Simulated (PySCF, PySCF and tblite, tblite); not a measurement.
# C3H10O2Si2: a path driven as a shift of bonds, and NMR exchange, part 2 of 2

PySCF and tblite. Atoms count from 0. The steps go on from the part before.

## Step 11: Shieldings, end: PBE0/pcSseg-1

What the job is given:

```
{"job": {"kind": "nmr", "xc": "PBE0", "basis": "pcSseg-1", "pop": false}, "charge": 0, "multiplicity": 1}
C      1.550756    -0.271911    -0.285151
C      1.446417     1.202709    -0.152478
C      2.179287     1.940275     0.663370
Si     0.072133    -1.136110     0.570318
Si    -1.935929    -0.366558    -0.234573
O     -1.992864    -0.817894    -1.792648
O     -3.215115    -1.121845     0.458330
H      2.483365    -0.624260     0.154481
H      1.553074    -0.546583    -1.340861
H      0.684208     1.668432    -0.765027
H      2.054520     3.006859     0.741620
H      2.943554     1.502218     1.284720
H      0.199096    -0.875348     2.019484
H      0.301947    -2.586780     0.431257
H     -2.214276     1.076818    -0.145021
H     -2.833553    -0.955707    -2.221846
H     -3.391980    -1.035730     1.388261
```

Output:

```text
coarse grid: 14880 points
cycle   1  E = -848.9767041475  dE =  7.442e-01  |g| = 1.012e+00  |ddm| = 3.661e+00
cycle   2  E = -848.7527272964  dE =  2.240e-01  |g| = 1.490e+00  |ddm| = 2.104e+00
cycle   3  E = -849.1638804878  dE = -4.112e-01  |g| = 9.662e-02  |ddm| = 1.480e+00
cycle   4  E = -849.1655411421  dE = -1.661e-03  |g| = 4.422e-02  |ddm| = 1.262e-01
cycle   5  E = -849.1660262452  dE = -4.851e-04  |g| = 1.041e-02  |ddm| = 4.571e-02
cycle   6  E = -849.1660460852  dE = -1.984e-05  |g| = 4.937e-03  |ddm| = 1.165e-02
cycle   7  E = -849.1660516795  dE = -5.594e-06  |g| = 7.562e-04  |ddm| = 4.229e-03
final grid: 133616 points
cycle   8  E = -849.2261197555  dE = -2.672e-05  |g| = 9.019e-03  |ddm| = 2.075e-02
cycle   9  E = -849.2261079073  dE =  1.185e-05  |g| = 1.195e-02  |ddm| = 1.689e-02
cycle  10  E = -849.2261368887  dE = -2.898e-05  |g| = 9.836e-04  |ddm| = 1.002e-02
cycle  11  E = -849.2261370789  dE = -1.902e-07  |g| = 2.111e-04  |ddm| = 9.079e-04
cycle  12  E = -849.2261370880  dE = -9.064e-09  |g| = 8.260e-05  |ddm| = 2.317e-04
cycle  13  E = -849.2261370894  dE = -1.470e-09  |g| = 2.987e-05  |ddm| = 9.260e-05
cycle  14  E = -849.2261370896  dE = -2.151e-10  |g| = 5.359e-06  |ddm| = 2.933e-05
converged SCF energy = -849.2261370896

GIAO shielding tensors (ppm)
atom      isotropic    diamagn.    paramagn.     s11        s22        s33       span
  0 C      166.029     253.295     -87.266    150.388    156.362    191.338     40.950
  1 C       41.620     258.344    -216.724    -81.868     46.459    160.267    242.135
  2 C       67.642     253.174    -185.532    -44.264     90.568    156.621    200.885
  3 Si     428.434     882.649    -454.215    385.436    420.777    479.089     93.653
  4 Si     355.565     877.639    -522.074    321.057    366.820    378.818     57.761
  5 O      294.022     387.289     -93.268    248.429    287.171    346.465     98.036
  6 O      292.194     386.596     -94.401    247.600    274.302    354.681    107.081
  7 H       29.722      31.965      -2.243     25.952     28.303     34.910      8.958
  8 H       29.817      31.789      -1.972     26.631     27.749     35.071      8.440
  9 H       25.511      33.680      -8.169     23.218     24.242     29.074      5.856
 10 H       26.605      29.923      -3.318     23.384     25.641     30.789      7.405
 11 H       26.393      31.092      -4.699     22.838     25.758     30.582      7.743
 12 H       28.351      31.554      -3.203     24.889     27.335     32.829      7.940
 13 H       27.712      30.392      -2.680     24.425     25.668     33.042      8.617
 14 H       25.746      30.400      -4.655     22.273     24.248     30.716      8.442
 15 H       29.772      28.810       0.961     21.361     24.699     43.255     21.894
 16 H       30.881      31.249      -0.368     22.585     25.658     44.401     21.815
```

Run time: 19 s. Hardware: 1 thread of Arm Neoverse V2, shared host; peak memory 0.85 GiB.

Key values: HOMO -7.05 eV, LUMO -0.10 eV; dipole 1.30 D.

## Step 12: Kinetics and line shapes

What the job is given:

```
{"job": {"smiles": "C=CC[SiH2][SiH](O)O", "charge": 0, "mult": 1, "motion": "shift", "what": "1,3-shift of an allyl silane or germane", "atoms": [3, 2, 0], "drives": [{"terms": [["d", [3, 2], 1], ["d", [3, 0], -1]], "neg": true, "n": 14}], "study": "path", "level": {"kind": "nmr", "xc": "PBE0", "basis": "pcSseg-1"}, "fields": [600, 800, 900], "first": 0, "seed": 168, "refine": {"xc": "B3LYP", "basis": "def2-SVP"}, "kind": "path"}, "charge": 0, "multiplicity": 1}
C      3.310813     0.010797     0.463202
C      2.376880     0.264489    -0.436569
C      1.019921     0.776057    -0.129054
Si    -0.279358    -0.618074    -0.310519
Si    -2.363049     0.142388     0.278869
O     -3.140866     0.387549    -1.122786
O     -3.253906    -1.002576     1.040340
H      3.147799     0.196950     1.512443
H      4.274179    -0.387198     0.194258
H      2.568849     0.063681    -1.482552
H      0.766461     1.586740    -0.813922
H      0.994172     1.178989     0.884365
H      0.176976    -1.729813     0.551684
H     -0.170813    -1.142523    -1.681961
H     -2.462423     1.359454     1.102757
H     -4.092509     0.328634    -1.158004
H     -2.988488    -1.356962     1.881685
```

Output:

```text
stationary points (kcal/mol above the start)
  n  kind          group   xTB      DFT    lowest mode
  0  minimum      C1       0.00     0.00       7.9
  1  saddle       C1      34.39    51.23    -373.3
  2  minimum      C1      -0.10    -1.36      12.1

GFN2-xTB energies: T/K, barrier G, reaction G (kcal/mol), k forward, k back (1/s)
 150.00    34.28     0.01   3.51e-38   3.68e-38
 200.00    34.52     0.05    7.9e-26   8.85e-26
 250.00    34.77     0.07    2.1e-18   2.43e-18
 298.15    35.02     0.10   1.34e-13   1.59e-13
 350.00    35.29     0.13   6.75e-10   8.13e-10
 400.00    35.55     0.16   3.14e-07   3.82e-07
 500.00    36.08     0.21    0.00176    0.00217

PBE0/pcSseg-1 + D3(BJ) energies: T/K, barrier G, reaction G (kcal/mol), k forward, k back (1/s)
 150.00    51.12    -1.24   1.03e-62   1.58e-64
 200.00    51.36    -1.21   3.14e-44   1.49e-45
 250.00    51.61    -1.18   3.99e-33   3.69e-34
 298.15    51.86    -1.16   6.06e-26   8.62e-27
 350.00    52.13    -1.13   2.06e-20   4.08e-21
 400.00    52.39    -1.10   1.98e-16   4.96e-17
 500.00    52.92    -1.05   7.68e-11   2.67e-11
```

Barriers by level (kcal/mol; entropies in cal/(mol K)). Zero-point and thermal terms come from xTB in every row. ΔG‡ leaves symmetry out; the rate counts one path; effective ΔG‡, where given, is the barrier that would give that rate by Eyring's equation alone:

```csv
level,ΔE‡,with zero-point,ΔH‡,ΔS‡,ΔG‡ (298 K),ΔE of reaction,k at 298 K (1/s),effective ΔG‡
GFN2-xTB,34.39,33.76,33.13,-6.3,35.02,-0.10,1.3e-13,35.02
PBE0/pcSseg-1 + D3(BJ),51.23,50.60,49.97,-6.3,51.86,-1.36,6.1e-26,51.86
```

Sites that the driver pairs across this motion, and where their lines would merge (no couplings; faster rotations or exchange between molecules can average them sooner):

```csv
nucleus,sites: shielding (ppm),proton frequency (MHz),spread (Hz),coalescence (K),lines at 298 K
$^{13}$C,C2: 167.0; C2 (end): 67.6,900,22492,above 800,–
$^{13}$C,C0: 68.9; C0 (end): 166.0,900,21987,above 800,–
$^{1}$H,H11: 30.05; H11 (end): 26.39,900,3294,above 800,–
$^{1}$H,H10: 30.10; H10 (end): 26.61,900,3143,above 800,–
$^{1}$H,H7: 26.50; H7 (end): 29.72,900,2895,above 800,–
$^{1}$H,H8: 26.63; H8 (end): 29.82,900,2867,above 800,–
$^{29}$Si,Si3: 418.9; Si3 (end): 428.4,900,1700,above 800,–
$^{17}$O,O6: 284.8; O6 (end): 292.2,900,903,above 800,–
```

Rows that set an atom against itself at the end compare its shielding in the two forms.

Lines of quadrupolar nuclei are broad, so their coalescence could hardly be seen.

## Step 13: Shieldings, start: PBE0/STO-3G

What the job is given:

```
{"job": {"kind": "nmr", "xc": "PBE0", "basis": "STO-3G", "pop": false}, "charge": 0, "multiplicity": 1}
C      3.310813     0.010797     0.463202
C      2.376880     0.264489    -0.436569
C      1.019921     0.776057    -0.129054
Si    -0.279358    -0.618074    -0.310519
Si    -2.363049     0.142388     0.278869
O     -3.140866     0.387549    -1.122786
O     -3.253906    -1.002576     1.040340
H      3.147799     0.196950     1.512443
H      4.274179    -0.387198     0.194258
H      2.568849     0.063681    -1.482552
H      0.766461     1.586740    -0.813922
H      0.994172     1.178989     0.884365
H      0.176976    -1.729813     0.551684
H     -0.170813    -1.142523    -1.681961
H     -2.462423     1.359454     1.102757
H     -4.092509     0.328634    -1.158004
H     -2.988488    -1.356962     1.881685
```

Output:

```text
coarse grid: 14880 points
cycle   1  E = -838.8796887836  dE =  6.902e-01  |g| = 7.363e-01  |ddm| = 4.944e+00
cycle   2  E = -838.8815544809  dE = -1.866e-03  |g| = 7.775e-01  |ddm| = 2.278e+00
cycle   3  E = -839.0738254460  dE = -1.923e-01  |g| = 4.332e-02  |ddm| = 1.265e+00
cycle   4  E = -839.0743965876  dE = -5.711e-04  |g| = 2.384e-02  |ddm| = 1.083e-01
cycle   5  E = -839.0745692978  dE = -1.727e-04  |g| = 7.087e-03  |ddm| = 4.159e-02
cycle   6  E = -839.0745828743  dE = -1.358e-05  |g| = 2.867e-03  |ddm| = 1.165e-02
cycle   7  E = -839.0745853753  dE = -2.501e-06  |g| = 4.029e-04  |ddm| = 3.899e-03
final grid: 133616 points
cycle   8  E = -839.0160047765  dE = -9.650e-06  |g| = 3.547e-03  |ddm| = 1.559e-02
cycle   9  E = -839.0160060402  dE = -1.264e-06  |g| = 3.014e-03  |ddm| = 9.894e-03
cycle  10  E = -839.0160090467  dE = -3.007e-06  |g| = 2.427e-04  |ddm| = 4.636e-03
cycle  11  E = -839.0160090647  dE = -1.798e-08  |g| = 6.081e-05  |ddm| = 3.857e-04
cycle  12  E = -839.0160090656  dE = -8.899e-10  |g| = 3.194e-05  |ddm| = 1.108e-04
cycle  13  E = -839.0160090659  dE = -3.058e-10  |g| = 4.244e-06  |ddm| = 4.110e-05
converged SCF energy = -839.0160090659

GIAO shielding tensors (ppm)
atom      isotropic    diamagn.    paramagn.     s11        s22        s33       span
  0 C      135.741     252.244    -116.504     48.068    146.912    212.242    164.174
  1 C      122.945     251.970    -129.025     32.331    123.966    212.537    180.206
  2 C      219.643     248.062     -28.420    208.639    211.514    238.776     30.137
  3 Si     592.875     872.837    -279.963    554.011    587.015    637.598     83.587
  4 Si     533.797     868.183    -334.385    464.155    537.444    599.793    135.639
  5 O      421.174     381.656      39.518    306.175    417.594    539.753    233.578
  6 O      411.331     374.526      36.805    291.826    414.277    527.890    236.064
  7 H       28.196      32.399      -4.203     24.920     26.423     33.244      8.324
  8 H       27.974      29.155      -1.181     25.096     26.404     32.422      7.326
  9 H       27.496      31.130      -3.634     25.003     27.089     30.396      5.393
 10 H       31.873      32.674      -0.801     26.125     30.029     39.466     13.341
 11 H       31.824      34.765      -2.941     26.214     30.784     38.473     12.259
 12 H       31.437      34.347      -2.910     26.938     30.110     37.264     10.326
 13 H       30.885      33.099      -2.214     25.955     29.355     37.346     11.392
 14 H       30.037      32.645      -2.608     25.730     27.334     37.048     11.317
 15 H       35.710      30.619       5.091     26.674     31.393     49.063     22.389
 16 H       36.178      30.357       5.821     27.808     32.669     48.058     20.249
```

Wall time 3.9 s (1 thread of Arm Neoverse V2, shared host); peak memory 0.42 GiB.

This run: HOMO -3.89 eV, LUMO 3.93 eV; dipole 1.59 D.

The input is unsound on purpose (minimal basis), so these values are not to be used.

## Step 14: Single-point energy, saddle of leg 1: PBE0/STO-3G

What the job is given:

```
{"job": {"kind": "sp", "xc": "PBE0", "basis": "STO-3G", "pop": false}, "charge": 0, "multiplicity": 1}
C      2.385816    -0.222534    -0.423537
C      1.575447     0.833049    -0.070449
C      0.916348     0.919119     1.179627
Si     0.246572    -0.825405    -0.073561
Si    -1.820449     0.024032    -0.546459
O     -2.579302    -1.263853    -1.169280
O     -2.679540     0.379440     0.799005
H      2.927910    -0.765130     0.327998
H      2.778850    -0.289445    -1.421383
H      1.257725     1.504402    -0.858349
H      0.367480     1.831066     1.371957
H      1.459882     0.559256     2.041152
H      0.551084    -1.643001     1.098889
H      0.435334    -1.838070    -1.188972
H     -1.974931     1.175557    -1.453629
H     -3.524240    -1.348714    -1.068115
H     -2.323986     0.970232     1.455107
```

Output:

```text
coarse grid: 14880 points
cycle   1  E = -838.7253588403  dE =  9.902e-01  |g| = 7.710e-01  |ddm| = 5.031e+00
cycle   2  E = -838.6909941194  dE =  3.436e-02  |g| = 8.762e-01  |ddm| = 2.532e+00
cycle   3  E = -838.9356065959  dE = -2.446e-01  |g| = 1.104e-01  |ddm| = 1.509e+00
cycle   4  E = -838.9364855330  dE = -8.789e-04  |g| = 1.013e-01  |ddm| = 3.382e-01
cycle   5  E = -838.9400237844  dE = -3.538e-03  |g| = 1.363e-02  |ddm| = 1.794e-01
cycle   6  E = -838.9400872353  dE = -6.345e-05  |g| = 2.671e-03  |ddm| = 2.622e-02
cycle   7  E = -838.9400897779  dE = -2.543e-06  |g| = 5.988e-04  |ddm| = 5.357e-03
final grid: 133616 points
cycle   8  E = -838.8816372721  dE = -1.061e-05  |g| = 3.307e-03  |ddm| = 1.540e-02
cycle   9  E = -838.8816381468  dE = -8.747e-07  |g| = 2.905e-03  |ddm| = 9.901e-03
cycle  10  E = -838.8816410583  dE = -2.911e-06  |g| = 3.564e-04  |ddm| = 4.843e-03
cycle  11  E = -838.8816410933  dE = -3.505e-08  |g| = 1.526e-04  |ddm| = 7.552e-04
cycle  12  E = -838.8816411011  dE = -7.777e-09  |g| = 3.517e-05  |ddm| = 2.926e-04
cycle  13  E = -838.8816411015  dE = -4.313e-10  |g| = 6.629e-06  |ddm| = 6.550e-05
converged SCF energy = -838.8816411015
```

It took 1.9 s on 1 thread of Arm Neoverse V2, shared host; peak memory 0.43 GiB.

In short: HOMO -2.37 eV, LUMO 3.07 eV; dipole 1.34 D.

The input is unsound on purpose (minimal basis), so these values are not to be used.

## Step 15: Shieldings, end: PBE0/STO-3G

What the job is given:

```
{"job": {"kind": "nmr", "xc": "PBE0", "basis": "STO-3G", "pop": false}, "charge": 0, "multiplicity": 1}
C      1.550756    -0.271911    -0.285151
C      1.446417     1.202709    -0.152478
C      2.179287     1.940275     0.663370
Si     0.072133    -1.136110     0.570318
Si    -1.935929    -0.366558    -0.234573
O     -1.992864    -0.817894    -1.792648
O     -3.215115    -1.121845     0.458330
H      2.483365    -0.624260     0.154481
H      1.553074    -0.546583    -1.340861
H      0.684208     1.668432    -0.765027
H      2.054520     3.006859     0.741620
H      2.943554     1.502218     1.284720
H      0.199096    -0.875348     2.019484
H      0.301947    -2.586780     0.431257
H     -2.214276     1.076818    -0.145021
H     -2.833553    -0.955707    -2.221846
H     -3.391980    -1.035730     1.388261
```

Output:

```text
coarse grid: 14880 points
cycle   1  E = -838.8802825806  dE =  6.863e-01  |g| = 7.351e-01  |ddm| = 4.944e+00
cycle   2  E = -838.8856929178  dE = -5.410e-03  |g| = 7.692e-01  |ddm| = 2.263e+00
cycle   3  E = -839.0737722317  dE = -1.881e-01  |g| = 4.173e-02  |ddm| = 1.249e+00
cycle   4  E = -839.0743017799  dE = -5.295e-04  |g| = 2.359e-02  |ddm| = 1.040e-01
cycle   5  E = -839.0744629397  dE = -1.612e-04  |g| = 8.571e-03  |ddm| = 4.134e-02
cycle   6  E = -839.0744841353  dE = -2.120e-05  |g| = 2.550e-03  |ddm| = 1.292e-02
cycle   7  E = -839.0744861314  dE = -1.996e-06  |g| = 4.266e-04  |ddm| = 3.712e-03
final grid: 133616 points
cycle   8  E = -839.0160733045  dE = -9.585e-06  |g| = 3.507e-03  |ddm| = 1.533e-02
cycle   9  E = -839.0160745628  dE = -1.258e-06  |g| = 2.967e-03  |ddm| = 9.710e-03
cycle  10  E = -839.0160774684  dE = -2.906e-06  |g| = 2.567e-04  |ddm| = 4.542e-03
cycle  11  E = -839.0160774876  dE = -1.926e-08  |g| = 8.004e-05  |ddm| = 4.153e-04
cycle  12  E = -839.0160774894  dE = -1.812e-09  |g| = 2.619e-05  |ddm| = 1.248e-04
cycle  13  E = -839.0160774897  dE = -2.071e-10  |g| = 4.553e-06  |ddm| = 3.506e-05
converged SCF energy = -839.0160774897

GIAO shielding tensors (ppm)
atom      isotropic    diamagn.    paramagn.     s11        s22        s33       span
  0 C      219.395     246.312     -26.917    208.991    212.433    236.761     27.770
  1 C      122.458     254.564    -132.106     31.183    123.580    212.611    181.428
  2 C      135.217     252.804    -117.587     46.458    146.795    212.398    165.940
  3 Si     595.739     872.025    -276.286    560.753    584.841    641.622     80.870
  4 Si     534.130     868.662    -334.532    464.274    537.156    600.960    136.685
  5 O      421.419     382.233      39.187    305.883    417.774    540.601    234.718
  6 O      413.709     375.254      38.455    294.462    415.564    531.102    236.640
  7 H       31.578      31.774      -0.196     26.243     28.798     39.692     13.449
  8 H       31.707      31.770      -0.063     26.525     29.094     39.501     12.977
  9 H       27.529      34.489      -6.960     25.087     26.651     30.849      5.761
 10 H       27.948      30.839      -2.892     24.839     26.440     32.565      7.727
 11 H       28.082      31.606      -3.524     24.619     26.343     33.283      8.664
 12 H       31.469      33.660      -2.192     27.250     29.387     37.769     10.519
 13 H       30.831      31.677      -0.846     26.416     28.367     37.711     11.295
 14 H       30.074      33.590      -3.517     25.447     27.757     37.017     11.570
 15 H       35.712      31.154       4.558     26.665     31.314     49.158     22.493
 16 H       36.356      30.251       6.106     27.848     32.696     48.525     20.677
```

Wall time 4 s (1 thread of Arm Neoverse V2, shared host); peak memory 0.43 GiB.

In short: HOMO -3.91 eV, LUMO 3.94 eV; dipole 1.47 D.

The input is unsound on purpose (minimal basis), so these values are not to be used.

## Step 16: Second level: PBE0/STO-3G + D3(BJ)

What the job is given:

```
{"job": {"smiles": "C=CC[SiH2][SiH](O)O", "charge": 0, "mult": 1, "motion": "shift", "what": "1,3-shift of an allyl silane or germane", "atoms": [3, 2, 0], "drives": [{"terms": [["d", [3, 2], 1], ["d", [3, 0], -1]], "neg": true, "n": 14}], "study": "path", "level": {"kind": "nmr", "xc": "PBE0", "basis": "STO-3G", "bad": "minimal basis"}, "fields": [600, 800, 900], "first": 0, "seed": 168, "refine": {"xc": "B3LYP", "basis": "def2-SVP"}, "kind": "pathvar"}, "charge": 0, "multiplicity": 1}
C      3.310813     0.010797     0.463202
C      2.376880     0.264489    -0.436569
C      1.019921     0.776057    -0.129054
Si    -0.279358    -0.618074    -0.310519
Si    -2.363049     0.142388     0.278869
O     -3.140866     0.387549    -1.122786
O     -3.253906    -1.002576     1.040340
H      3.147799     0.196950     1.512443
H      4.274179    -0.387198     0.194258
H      2.568849     0.063681    -1.482552
H      0.766461     1.586740    -0.813922
H      0.994172     1.178989     0.884365
H      0.176976    -1.729813     0.551684
H     -0.170813    -1.142523    -1.681961
H     -2.462423     1.359454     1.102757
H     -4.092509     0.328634    -1.158004
H     -2.988488    -1.356962     1.881685
```

Output:

```text
stationary points (kcal/mol above the start)
  n  kind          group   xTB      DFT    lowest mode
  0  minimum      C1       0.00     0.00       7.9
  1  saddle       C1      34.39    83.61    -373.3
  2  minimum      C1      -0.10    -0.36      12.1

GFN2-xTB energies: T/K, barrier G, reaction G (kcal/mol), k forward, k back (1/s)
 150.00    34.28     0.01   3.51e-38   3.68e-38
 200.00    34.52     0.05    7.9e-26   8.85e-26
 250.00    34.77     0.07    2.1e-18   2.43e-18
 298.15    35.02     0.10   1.34e-13   1.59e-13
 350.00    35.29     0.13   6.75e-10   8.13e-10
 400.00    35.55     0.16   3.14e-07   3.82e-07
 500.00    36.08     0.21    0.00176    0.00217

PBE0/pcSseg-1 + D3(BJ) energies: T/K, barrier G, reaction G (kcal/mol), k forward, k back (1/s)
 150.00    51.12    -1.24   1.03e-62   1.58e-64
 200.00    51.36    -1.21   3.14e-44   1.49e-45
 250.00    51.61    -1.18   3.99e-33   3.69e-34
 298.15    51.86    -1.16   6.06e-26   8.62e-27
 350.00    52.13    -1.13   2.06e-20   4.08e-21
 400.00    52.39    -1.10   1.98e-16   4.96e-17
 500.00    52.92    -1.05   7.68e-11   2.67e-11

PBE0/STO-3G + D3(BJ) energies: T/K, barrier G, reaction G (kcal/mol), k forward, k back (1/s)
 150.00    83.50    -0.25  6.99e-110     3e-110
 200.00    83.73    -0.22   1.33e-79   7.59e-80
 250.00    83.98    -0.19      2e-61   1.36e-61
 298.15    84.23    -0.16   1.13e-49   8.56e-50
 350.00    84.50    -0.14   1.26e-40   1.04e-40
 400.00    84.76    -0.11   4.07e-34   3.54e-34
 500.00    85.30    -0.06   5.44e-25   5.12e-25
```

This level is unsound on purpose: minimal basis. Its values are not to be used.

Barriers by level (kcal/mol; entropies in cal/(mol K)). Zero-point and thermal terms come from xTB in every row. ΔG‡ leaves symmetry out; the rate counts one path; effective ΔG‡, where given, is the barrier that would give that rate by Eyring's equation alone:

```csv
level,ΔE‡,with zero-point,ΔH‡,ΔS‡,ΔG‡ (298 K),ΔE of reaction,k at 298 K (1/s),effective ΔG‡
GFN2-xTB,34.39,33.76,33.13,-6.3,35.02,-0.10,1.3e-13,35.02
PBE0/pcSseg-1 + D3(BJ),51.23,50.60,49.97,-6.3,51.86,-1.36,6.1e-26,51.86
PBE0/STO-3G + D3(BJ),83.61,82.97,82.34,-6.3,84.23,-0.36,1.1e-49,84.23
```

## Step 17: Summary of results

This closing draws on all 2 parts.

| quantity | value |
| --- | --- |
| barrier (PBE0/pcSseg-1 + D3(BJ)) | ΔE‡ 51.2, ΔG‡(298 K) 51.9 kcal/mol |
| barrier (GFN2-xTB) | ΔE‡ 34.4 kcal/mol |
| rate at 298 K | 6.1e-26 s⁻¹ |
| end of the path | -1.4 kcal/mol from the start |
| stages that failed or stayed incomplete | 2 |

**Reading.** DFT puts the top 51.2 kcal/mol above the start (xTB: 34.4); the rate from the DFT barrier is 6.1e-26 s⁻¹ at 298 K. An error of 1.4 kcal/mol changes that rate tenfold. It was not proven that each saddle links the two ends. The DFT refinement failed, so xTB geometries stand.
